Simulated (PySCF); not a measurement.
**C₃H₆AlFS: NMR shifts at several levels of theory**

Aim: compute the NMR shifts of C₃H₆AlFS (`[CH3][AlH][S]/C=C\F`) at several levels, and see how far they spread and what each costs.

Computed with PySCF 2.14.0, with density-fitted response routines of our own, on a single molecule in the gas phase. Atoms count from 0, in the outputs and in this text.

## Step 1: The starting structure

12 atoms, charge 0, multiplicity 1; geometry from: GFN2-xTB. The atoms were then displaced at random by about 0.01 Å, so the start is not that level's minimum.

Bonds of the start (Å): C0–Al1 1.97, Al1–S2 2.28, S2–C3 1.78, C3–C4 1.32, C4–F5 1.41, C0–H6 1.09, C0–H7 1.07, C0–H8 1.13, Al1–H9 1.54, C3–H10 1.04, C4–H11 1.09.

## Step 2: Geometry optimisation at PBE0-D3(BJ)/def2-SVP

What the job is given:

```
{"job": {"xc": "PBE0", "basis": "def2-SVP", "d3": "d3bj", "grid": 1, "shake": 0.01, "kind": "geom"}, "charge": 0, "multiplicity": 1}
C     -2.273200    -0.531000     0.238810
Al    -0.676160     0.214900    -0.633180
S      0.964560    -1.251600    -1.234390
C      2.206070    -0.268040    -0.425580
C      1.888920     0.631060     0.492180
F      0.536200     0.833980     0.825370
H     -2.196560    -0.648910     1.318350
H     -2.563730    -1.475240    -0.181850
H     -3.150800     0.162960     0.095460
H     -0.436150     1.485860    -1.468640
H      3.191510    -0.462400    -0.681100
H      2.549050     1.280160     1.072260
```

Run with:

```console
OMP_NUM_THREADS=1 python probes_run.py task.json out
```

This one command runs all jobs of the session in turn.

The program printed:

```text
step   0  E = -857.55540259  max force = 0.064330
step   1  E = -857.56292810  max force = 0.014930
step   2  E = -857.56338990  max force = 0.004601
step   3  E = -857.56360440  max force = 0.004178
step   4  E = -857.56373709  max force = 0.001494
step   5  E = -857.56385782  max force = 0.001077
step   6  E = -857.56404689  max force = 0.002702
step   7  E = -857.56420079  max force = 0.002442
step   8  E = -857.56429263  max force = 0.001315
step   9  E = -857.56435176  max force = 0.000955
step  10  E = -857.56438163  max force = 0.001125
step  11  E = -857.56441884  max force = 0.000735
step  12  E = -857.56444957  max force = 0.000959
step  13  E = -857.56448448  max force = 0.001384
step  14  E = -857.56454604  max force = 0.001825
step  15  E = -857.56467184  max force = 0.002063
step  16  E = -857.56475361  max force = 0.001055
step  17  E = -857.56477948  max force = 0.000835
step  18  E = -857.56479768  max force = 0.000363
step  19  E = -857.56481405  max force = 0.000381
step  20  E = -857.56482413  max force = 0.000424
optimisation converged
```


Step by step:

```csv
step,energy from step 0 (eV),largest force component (eV/Å)
0,0.0000,3.3080
1,-0.2048,0.7677
2,-0.2173,0.2366
3,-0.2232,0.2148
4,-0.2268,0.0768
5,-0.2301,0.0554
6,-0.2352,0.1389
7,-0.2394,0.1256
8,-0.2419,0.0676
9,-0.2435,0.0491
10,-0.2443,0.0578
11,-0.2453,0.0378
12,-0.2462,0.0493
13,-0.2471,0.0712
14,-0.2488,0.0938
15,-0.2522,0.1061
16,-0.2545,0.0543
17,-0.2552,0.0429
18,-0.2557,0.0187
19,-0.2561,0.0196
20,-0.2564,0.0218
```

Close pairs (by a distance rule), those that changed most:

```csv
bond,before (Å),after (Å),change (Å)
C3–H10,1.036,1.094,+0.057
Al1–H9,1.540,1.586,+0.046
Al1–F5,1.995,2.037,+0.042
S2–C3,1.778,1.742,-0.037
C0–H7,1.074,1.104,+0.030
C0–H8,1.128,1.102,-0.026
C0–Al1,1.967,1.948,-0.018
C0–H6,1.089,1.102,+0.014
```

The final coordinates are the input of the step that follows.

```csv
at the end point,value
point group (found at 0.08 Å tolerance),C1
"rotational constants (GHz, main isotopes)","3.144, 2.044, 1.454"
dipole moment (D),2.66
```

## Step 3: Nuclear shieldings: PBE0/6-31G*

What the job is given:

```
{"job": {"kind": "nmr", "xc": "PBE0", "basis": "6-31G*", "pop": true}, "charge": 0, "multiplicity": 1}
C     -2.071641    -0.270514     0.473378
Al    -0.774879     0.401808    -0.815927
S      0.762105    -1.127754    -1.566559
C      2.010799    -0.606406    -0.470057
C      1.914156     0.413074     0.378214
F      0.702176     1.118295     0.390296
H     -1.583983    -0.876484     1.254460
H     -2.808800    -0.924537    -0.023234
H     -2.636618     0.536716     0.967840
H     -1.029724     1.636963    -1.777684
H      2.954688    -1.159030    -0.485127
H      2.613239     0.830509     1.097367
```

Method: GIAO PBE0/6-31G* NMR shielding, non-relativistic, gas phase.

The program printed:

```text
coarse grid: 11312 points
cycle   1  E = -857.8618740288  dE =  5.284e-01  |g| = 5.000e-01  |ddm| = 3.183e+00
cycle   2  E = -857.8263168595  dE =  3.556e-02  |g| = 6.224e-01  |ddm| = 1.089e+00
cycle   3  E = -857.9253649846  dE = -9.905e-02  |g| = 9.669e-02  |ddm| = 6.601e-01
cycle   4  E = -857.9275237597  dE = -2.159e-03  |g| = 3.975e-02  |ddm| = 1.203e-01
cycle   5  E = -857.9279206542  dE = -3.969e-04  |g| = 9.490e-03  |ddm| = 4.256e-02
cycle   6  E = -857.9279403796  dE = -1.973e-05  |g| = 3.785e-03  |ddm| = 1.161e-02
cycle   7  E = -857.9279435569  dE = -3.177e-06  |g| = 6.706e-04  |ddm| = 3.657e-03
final grid: 101096 points
cycle   8  E = -857.8760767698  dE = -9.559e-06  |g| = 9.874e-03  |ddm| = 2.065e-02
cycle   9  E = -857.8760528649  dE =  2.390e-05  |g| = 1.401e-02  |ddm| = 2.332e-02
cycle  10  E = -857.8761017650  dE = -4.890e-05  |g| = 8.255e-04  |ddm| = 1.415e-02
cycle  11  E = -857.8761019222  dE = -1.572e-07  |g| = 2.035e-04  |ddm| = 8.816e-04
cycle  12  E = -857.8761019310  dE = -8.808e-09  |g| = 7.580e-05  |ddm| = 2.303e-04
cycle  13  E = -857.8761019323  dE = -1.267e-09  |g| = 3.277e-05  |ddm| = 1.020e-04
cycle  14  E = -857.8761019326  dE = -2.908e-10  |g| = 5.670e-06  |ddm| = 3.745e-05
converged SCF energy = -857.8761019326

GIAO shielding tensors (ppm)
atom      isotropic    diamagn.    paramagn.     s11        s22        s33       span
  0 C      199.081     249.831     -50.750    195.040    198.530    203.673      8.633
  1 Al     423.109     798.035    -374.927    362.055    410.799    496.472    134.416
  2 S      653.574    1059.490    -405.916    498.766    710.784    751.174    252.408
  3 C       78.473     260.437    -181.964    -17.590     87.215    165.796    183.386
  4 C       49.820     252.275    -202.455    -29.639     79.165     99.933    129.572
  5 F      332.837     474.357    -141.520    303.202    347.223    348.084     44.882
  6 H       32.358      30.534       1.823     27.855     31.073     38.146     10.291
  7 H       32.441      29.170       3.271     28.367     29.684     39.273     10.907
  8 H       32.332      29.529       2.804     28.178     29.242     39.578     11.400
  9 H       26.389      29.059      -2.669     23.268     23.773     32.127      8.859
 10 H       26.033      27.371      -1.338     22.955     25.200     29.943      6.988
 11 H       24.709      27.941      -3.232     22.313     25.252     26.563      4.250
```


The references, computed at this level on geometries of the same kind, shield at (ppm): ¹H TMS 31.96, ¹³C TMS 194.1, ¹⁹F CFCl3 198.9, ³³S CS2 546, ²⁷Al AlH4- 535.8. Their shielding less the atom's gives the shift. The references are single molecules in the gas phase, so shifts against H2O, NH3, PH3, H3PO4 or CFCl3 are not on the usual liquid scales and can be off by tens of ppm. Shifts against hydride references such as AlH4− lie on their own scale. Atoms listed in one row are averaged.

```
     atoms                               environment  σ (ppm)  δ (ppm)
        C4                     alkene CH bonded to F     49.8    144.3
        C3                                 alkene CH     78.5    115.7
        C0                methyl carbon bonded to Al    199.1     -4.9
       H11      hydrogen on an alkene CH bonded to F    24.71     7.25
       H10                  hydrogen on an alkene CH    26.03     5.93
        H9                                              26.39     5.57
H6, H7, H8  hydrogen on a methyl carbon bonded to Al    32.38    -0.41
       Al1                                              423.1    112.7
        S2                    sulfur bonded to C, Al      654     -108
        F5                                              332.8   -133.9
```

The run also stored atomic charges by several schemes (e):

```
atoms  Mulliken    IAO  Hirshfeld  ESP fit
   C0     -0.80  -0.81      -0.27    -0.84
  Al1      0.58   0.82       0.37     0.89
   S2     -0.13  -0.18      -0.17    -0.30
   C3     -0.39  -0.26      -0.06    -0.32
   C4      0.13   0.04       0.02    -0.09
   F5     -0.31  -0.23       0.01    -0.06
```

Mayer bond orders: C0–Al1 0.97, Al1–S2 0.80, S2–C3 1.13, C3–C4 1.81, C4–F5 0.73.

## Step 4: Nuclear shieldings: PBE0/6-311+G(2d,p)

Settings changed since step 3:

```diff
@@ -1,2 +1,2 @@
-{"job": {"kind": "nmr", "xc": "PBE0", "basis": "6-31G*", "pop": true}, "charge": 0, "multiplicity": 1}
+{"job": {"kind": "nmr", "xc": "PBE0", "basis": "6-311+G(2d,p)", "pop": true}, "charge": 0, "multiplicity": 1}
 C     -2.071641    -0.270514     0.473378
```

With the program's defaults for keys left out, this is: GIAO PBE0/6-311+G(2d,p) NMR shielding, non-relativistic, gas phase.

The program printed:

```text
coarse grid: 11312 points
cycle   1  E = -857.9280830934  dE =  5.020e-01  |g| = 5.296e-01  |ddm| = 3.037e+00
cycle   2  E = -857.8870429751  dE =  4.104e-02  |g| = 6.614e-01  |ddm| = 1.090e+00
cycle   3  E = -857.9906213009  dE = -1.036e-01  |g| = 1.069e-01  |ddm| = 6.636e-01
cycle   4  E = -857.9927805080  dE = -2.159e-03  |g| = 5.202e-02  |ddm| = 1.250e-01
cycle   5  E = -857.9934549657  dE = -6.745e-04  |g| = 1.077e-02  |ddm| = 5.113e-02
cycle   6  E = -857.9934772704  dE = -2.230e-05  |g| = 4.969e-03  |ddm| = 1.201e-02
cycle   7  E = -857.9934820028  dE = -4.732e-06  |g| = 1.132e-03  |ddm| = 4.332e-03
final grid: 101096 points
cycle   8  E = -857.9999907019  dE = -3.855e-05  |g| = 1.007e-02  |ddm| = 5.359e-02
cycle   9  E = -857.9999672424  dE =  2.346e-05  |g| = 1.378e-02  |ddm| = 2.092e-02
cycle  10  E = -858.0000128881  dE = -4.565e-05  |g| = 1.167e-03  |ddm| = 1.403e-02
cycle  11  E = -858.0000131806  dE = -2.925e-07  |g| = 3.780e-04  |ddm| = 1.560e-03
cycle  12  E = -858.0000132127  dE = -3.210e-08  |g| = 8.355e-05  |ddm| = 3.171e-04
cycle  13  E = -858.0000132139  dE = -1.183e-09  |g| = 4.777e-05  |ddm| = 1.081e-04
cycle  14  E = -858.0000132145  dE = -5.909e-10  |g| = 9.113e-06  |ddm| = 4.468e-05
converged SCF energy = -858.0000132145

GIAO shielding tensors (ppm)
atom      isotropic    diamagn.    paramagn.     s11        s22        s33       span
  0 C      194.139     248.782     -54.643    191.465    192.157    198.797      7.331
  1 Al     367.817     795.729    -427.913    302.586    341.633    459.232    156.646
  2 S      596.178    1057.232    -461.055    430.236    668.481    689.817    259.581
  3 C       60.064     245.950    -185.886    -48.788     74.541    154.439    203.227
  4 C       31.044     253.397    -222.354    -56.245     61.765     87.611    143.856
  5 F      323.509     477.904    -154.396    289.881    338.138    342.507     52.626
  6 H       31.836      31.473       0.363     27.848     30.373     37.287      9.438
  7 H       31.967      30.018       1.949     28.061     29.415     38.424     10.363
  8 H       31.822      30.611       1.211     27.885     28.706     38.875     10.990
  9 H       26.153      29.087      -2.934     23.057     23.886     31.515      8.458
 10 H       25.062      26.345      -1.283     22.496     23.722     28.968      6.473
 11 H       23.991      29.692      -5.700     21.915     23.731     26.327      4.412
```


Key values: δ C4 155.4, C3 126.4, C0 -7.7, Al1 124.7, H11 7.52, H10 6.45 ppm.

## Step 5: NMR shieldings: PBE0/def2-SVP

Settings changed since step 4:

```diff
@@ -1,2 +1,2 @@
-{"job": {"kind": "nmr", "xc": "PBE0", "basis": "6-311+G(2d,p)", "pop": true}, "charge": 0, "multiplicity": 1}
+{"job": {"kind": "nmr", "xc": "PBE0", "basis": "def2-SVP", "pop": true}, "charge": 0, "multiplicity": 1}
 C     -2.071641    -0.270514     0.473378
```

Method: GIAO PBE0/def2-SVP NMR shielding, non-relativistic, gas phase.

The program printed:

```text
coarse grid: 11312 points
cycle   1  E = -857.3920016956  dE =  4.740e-01  |g| = 4.840e-01  |ddm| = 3.517e+00
cycle   2  E = -857.3547703534  dE =  3.723e-02  |g| = 6.123e-01  |ddm| = 1.169e+00
cycle   3  E = -857.4514322163  dE = -9.666e-02  |g| = 9.341e-02  |ddm| = 7.208e-01
cycle   4  E = -857.4534460440  dE = -2.014e-03  |g| = 4.119e-02  |ddm| = 1.294e-01
cycle   5  E = -857.4538759737  dE = -4.299e-04  |g| = 9.131e-03  |ddm| = 4.675e-02
cycle   6  E = -857.4538937818  dE = -1.781e-05  |g| = 3.907e-03  |ddm| = 1.219e-02
cycle   7  E = -857.4538973226  dE = -3.541e-06  |g| = 6.587e-04  |ddm| = 4.017e-03
final grid: 101096 points
cycle   8  E = -857.5551069409  dE = -1.341e-05  |g| = 9.076e-03  |ddm| = 2.408e-02
cycle   9  E = -857.5550864624  dE =  2.048e-05  |g| = 1.273e-02  |ddm| = 2.275e-02
cycle  10  E = -857.5551280510  dE = -4.159e-05  |g| = 7.887e-04  |ddm| = 1.403e-02
cycle  11  E = -857.5551281990  dE = -1.480e-07  |g| = 2.260e-04  |ddm| = 9.990e-04
cycle  12  E = -857.5551282109  dE = -1.181e-08  |g| = 7.363e-05  |ddm| = 2.528e-04
cycle  13  E = -857.5551282120  dE = -1.179e-09  |g| = 3.236e-05  |ddm| = 1.046e-04
cycle  14  E = -857.5551282123  dE = -2.822e-10  |g| = 5.222e-06  |ddm| = 3.833e-05
converged SCF energy = -857.5551282123

GIAO shielding tensors (ppm)
atom      isotropic    diamagn.    paramagn.     s11        s22        s33       span
  0 C      200.398     247.944     -47.546    197.010    199.419    204.764      7.754
  1 Al     408.405     796.543    -388.138    348.944    393.172    483.099    134.155
  2 S      662.884    1057.619    -394.735    513.864    733.145    741.641    227.777
  3 C       72.762     256.316    -183.554    -29.018     80.897    166.408    195.426
  4 C       47.123     250.169    -203.046    -35.458     77.668     99.159    134.617
  5 F      337.849     476.060    -138.211    304.040    353.605    355.903     51.863
  6 H       31.767      31.127       0.640     27.384     30.181     37.735     10.352
  7 H       31.813      29.060       2.754     27.811     28.992     38.637     10.827
  8 H       31.704      29.523       2.181     27.596     28.449     39.067     11.471
  9 H       26.372      28.983      -2.611     23.101     23.981     32.035      8.934
 10 H       25.324      28.107      -2.783     22.345     24.386     29.243      6.898
 11 H       24.231      29.093      -4.863     22.114     24.341     26.237      4.123
```


Key values: δ C4 146.6, C3 121.0, C0 -6.7, Al1 107.7, H11 7.11, H10 6.02 ppm.

## Step 6: Shielding tensors: PBE0/def2-TZVP

Settings changed since step 5:

```diff
@@ -1,2 +1,2 @@
-{"job": {"kind": "nmr", "xc": "PBE0", "basis": "def2-SVP", "pop": true}, "charge": 0, "multiplicity": 1}
+{"job": {"kind": "nmr", "xc": "PBE0", "basis": "def2-TZVP", "pop": true}, "charge": 0, "multiplicity": 1}
 C     -2.071641    -0.270514     0.473378
```

Level: GIAO PBE0/def2-TZVP NMR shielding, non-relativistic, gas phase.

The program printed:

```text
coarse grid: 11312 points
cycle   1  E = -857.9585475171  dE =  5.093e-01  |g| = 5.283e-01  |ddm| = 2.686e+00
cycle   2  E = -857.9165525456  dE =  4.199e-02  |g| = 6.713e-01  |ddm| = 9.110e-01
cycle   3  E = -858.0225448281  dE = -1.060e-01  |g| = 1.041e-01  |ddm| = 5.395e-01
cycle   4  E = -858.0246866864  dE = -2.142e-03  |g| = 4.915e-02  |ddm| = 1.022e-01
cycle   5  E = -858.0252802828  dE = -5.936e-04  |g| = 1.127e-02  |ddm| = 4.000e-02
cycle   6  E = -858.0253054726  dE = -2.519e-05  |g| = 4.710e-03  |ddm| = 1.054e-02
cycle   7  E = -858.0253097097  dE = -4.237e-06  |g| = 1.117e-03  |ddm| = 3.123e-03
final grid: 101096 points
cycle   8  E = -858.0242608520  dE = -5.337e-05  |g| = 1.028e-02  |ddm| = 3.764e-02
cycle   9  E = -858.0242365303  dE =  2.432e-05  |g| = 1.400e-02  |ddm| = 1.635e-02
cycle  10  E = -858.0242835732  dE = -4.704e-05  |g| = 1.231e-03  |ddm| = 1.043e-02
cycle  11  E = -858.0242839001  dE = -3.269e-07  |g| = 4.028e-04  |ddm| = 1.097e-03
cycle  12  E = -858.0242839366  dE = -3.647e-08  |g| = 8.803e-05  |ddm| = 2.927e-04
cycle  13  E = -858.0242839379  dE = -1.316e-09  |g| = 4.981e-05  |ddm| = 8.556e-05
cycle  14  E = -858.0242839385  dE = -6.360e-10  |g| = 9.704e-06  |ddm| = 3.916e-05
converged SCF energy = -858.0242839385

GIAO shielding tensors (ppm)
atom      isotropic    diamagn.    paramagn.     s11        s22        s33       span
  0 C      194.330     246.060     -51.730    191.606    192.282    199.103      7.498
  1 Al     369.114     798.677    -429.564    305.323    342.066    459.951    154.628
  2 S      587.824    1056.567    -468.743    416.177    657.212    690.082    273.905
  3 C       59.422     252.428    -193.007    -50.168     73.379    155.055    205.223
  4 C       30.039     253.350    -223.311    -58.024     60.508     87.633    145.657
  5 F      321.059     465.831    -144.772    287.215    337.467    338.496     51.281
  6 H       31.881      30.627       1.254     27.962     30.370     37.311      9.349
  7 H       31.970      29.205       2.765     28.104     29.408     38.397     10.293
  8 H       31.831      29.510       2.321     27.950     28.716     38.825     10.875
  9 H       26.176      29.137      -2.961     22.957     23.998     31.573      8.617
 10 H       25.020      26.950      -1.929     22.492     23.776     28.794      6.302
 11 H       23.931      29.163      -5.232     21.941     23.707     26.145      4.204
```


Key values: δ C4 156.6, C3 127.2, C0 -7.7, Al1 119.3, H11 7.55, H10 6.46 ppm.

## Step 7: Shielding tensors: PBE0/cc-pVDZ

Settings changed since step 6:

```diff
@@ -1,2 +1,2 @@
-{"job": {"kind": "nmr", "xc": "PBE0", "basis": "def2-TZVP", "pop": true}, "charge": 0, "multiplicity": 1}
+{"job": {"kind": "nmr", "xc": "PBE0", "basis": "cc-pVDZ", "pop": true}, "charge": 0, "multiplicity": 1}
 C     -2.071641    -0.270514     0.473378
```

Method: GIAO PBE0/cc-pVDZ NMR shielding, non-relativistic, gas phase.

The program printed:

```text
coarse grid: 11312 points
cycle   1  E = -857.8496543096  dE =  5.604e-01  |g| = 4.876e-01  |ddm| = 6.275e+00
cycle   2  E = -857.8118804571  dE =  3.777e-02  |g| = 6.175e-01  |ddm| = 1.971e+00
cycle   3  E = -857.9097927773  dE = -9.791e-02  |g| = 9.438e-02  |ddm| = 1.106e+00
cycle   4  E = -857.9118729832  dE = -2.080e-03  |g| = 4.041e-02  |ddm| = 2.044e-01
cycle   5  E = -857.9122839882  dE = -4.110e-04  |g| = 9.374e-03  |ddm| = 7.228e-02
cycle   6  E = -857.9123030360  dE = -1.905e-05  |g| = 3.962e-03  |ddm| = 2.157e-02
cycle   7  E = -857.9123066246  dE = -3.589e-06  |g| = 7.101e-04  |ddm| = 6.078e-03
final grid: 101096 points
cycle   8  E = -857.9272794118  dE = -1.191e-05  |g| = 9.664e-03  |ddm| = 5.234e-02
cycle   9  E = -857.9272551556  dE =  2.426e-05  |g| = 1.373e-02  |ddm| = 3.921e-02
cycle  10  E = -857.9273036604  dE = -4.850e-05  |g| = 8.472e-04  |ddm| = 2.278e-02
cycle  11  E = -857.9273038343  dE = -1.738e-07  |g| = 2.384e-04  |ddm| = 1.743e-03
cycle  12  E = -857.9273038472  dE = -1.294e-08  |g| = 7.174e-05  |ddm| = 4.459e-04
cycle  13  E = -857.9273038483  dE = -1.078e-09  |g| = 3.590e-05  |ddm| = 1.533e-04
cycle  14  E = -857.9273038486  dE = -3.388e-10  |g| = 5.999e-06  |ddm| = 6.373e-05
converged SCF energy = -857.9273038486

GIAO shielding tensors (ppm)
atom      isotropic    diamagn.    paramagn.     s11        s22        s33       span
  0 C      202.532     243.536     -41.003    199.251    201.144    207.202      7.951
  1 Al     431.623     799.343    -367.720    370.696    425.021    499.151    128.456
  2 S      657.909    1059.437    -401.529    501.920    715.123    756.684    254.764
  3 C       75.162     256.263    -181.100    -26.076     86.310    165.253    191.329
  4 C       48.369     251.825    -203.456    -34.412     79.600     99.918    134.331
  5 F      333.955     471.897    -137.942    301.080    349.865    350.919     49.839
  6 H       31.576      30.094       1.483     27.358     30.063     37.308      9.950
  7 H       31.679      28.164       3.515     27.721     28.972     38.343     10.622
  8 H       31.533      28.655       2.878     27.510     28.275     38.813     11.303
  9 H       26.101      29.289      -3.188     22.813     23.618     31.872      9.059
 10 H       25.247      28.543      -3.296     22.465     24.270     29.007      6.542
 11 H       23.969      29.422      -5.453     21.820     23.898     26.191      4.371
```


In short: δ C4 148.4, C3 121.6, C0 -5.8, Al1 106.9, H11 7.32, H10 6.04 ppm.

[end of part 1 of 2]

Run times: 11 timed runs behind this (inputs of 12 atoms) took 6.5 s to 2.2 min of wall time each (median 28 s), on one thread of Arm Neoverse V1. Among them: PBE0/6-31G* NMR shielding, 11 s; PBE0/def2-SVP NMR shielding, 11 s; PBE0/cc-pVDZ NMR shielding, 13 s; PBE0/6-311+G(2d,p) NMR shielding, 28 s; PBE0/def2-TZVP NMR shielding, 33 s; PBE0-D3(BJ)/def2-SVP geometry optimisation, 2.2 min. Each time covers all that its run computed. The hosts were shared, so the times are rough.
